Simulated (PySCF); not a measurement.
# K2 (SMILES [K][K]) at wB97X/def2-TZVP

Aim: the vertical singlet–triplet gap of K2 at wB97X/def2-TZVP, from 2 runs. 

The calculation is run with PySCF 2.14.0.

5 further runs of the same task are left out: 1 that didn't finish, 4 set aside as unsound or not needed.

## 1. The molecule

The species is K2 (2 atoms), meant as a singlet with charge 0. As SMILES, `[K][K]`. The shape comes from GFN2-xTB, which is rough for such elements, and wasn't checked as a minimum.

Bond lengths: K1–K2 3.390 Å.

## 2. A single-point energy at wB97X/def2-TZVP

The input, calc.py:

```python
from pyscf import gto, dft

molecule = gto.M(
    atom='''
K      0.000000     0.000000     0.000000
K      0.000000     0.000000     6.407116
''',
    basis='def2-tzvp',
    unit='bohr',
    max_memory=1860,
    verbose=3,
)

mf = dft.RKS(molecule, xc='wb97x')
mf.grids.level = 5
mf.conv_tol = 1e-10
mf.kernel()
if not mf.converged:
    mf = mf.newton().run(mf.mo_coeff, mf.mo_occ)

e_final = mf.e_tot
print('E(%s) = %.9f' % ('WB97X', e_final))
```

Launch:

```bash
$ OMP_NUM_THREADS=1 python calc.py
```

Standard output:

```text
converged SCF energy = -1199.82815547822
E(WB97X) = -1199.828155478
```

It took 6 s on 1 thread of Arm Neoverse V2, shared host; peak memory 0.31 GiB.

## 3. The triplet

The input, job.py:

```python
from pyscf import gto, dft

system = gto.Mole()
system.atom = 'K 0.000000 0.000000 0.000000; K 0.000000 0.000000 3.390500'
system.max_memory = 1860
system.spin = 2
system.basis = 'def2-tzvp'
system.verbose = 3
system.build()

mf = dft.UKS(system, xc='wb97x')
mf.grids.level = 5
mf.conv_tol = 1e-10
mf.kernel()
if not mf.converged:
    mf = mf.newton().run(mf.mo_coeff, mf.mo_occ)

e_tot = mf.e_tot
print(f'total energy: {e_tot:.8f} hartree')
```

Launch:

```bash
$ OMP_NUM_THREADS=1 python job.py
```

Standard output:

```text
WARN: HOMO -0.0340546537565265 >= LUMO -0.141845435399711

converged SCF energy = -1199.78358439489  <S^2> = 2.0005954  2S+1 = 3.0003969
total energy: -1199.78358439 hartree
```

It took 11 s on 1 thread of Arm Neoverse V2, shared host; peak memory 0.32 GiB.

## 4. Outcome

Level: wB97X/def2-TZVP.

```
                                        quantity           value
                           singlet: total energy  -1199.82816 Eh
                          singlet: dipole moment          0.00 D
                            singlet: HOMO energy        -4.30 eV
                            singlet: LUMO energy        -0.20 eV
                          singlet: HOMO–LUMO gap         4.10 eV
                           triplet: total energy  -1199.78358 Eh
                          triplet: dipole moment          0.00 D
     triplet: HOMO energy (highest over α and β)        -3.39 eV
      triplet: LUMO energy (lowest over α and β)         0.46 eV
                                   triplet: ⟨S²⟩           2.001
vertical energy of the triplet above the singlet        1.213 eV
```

What this shows: At this shape the triplet lies 1.21 eV (117 kJ/mol) above the singlet.
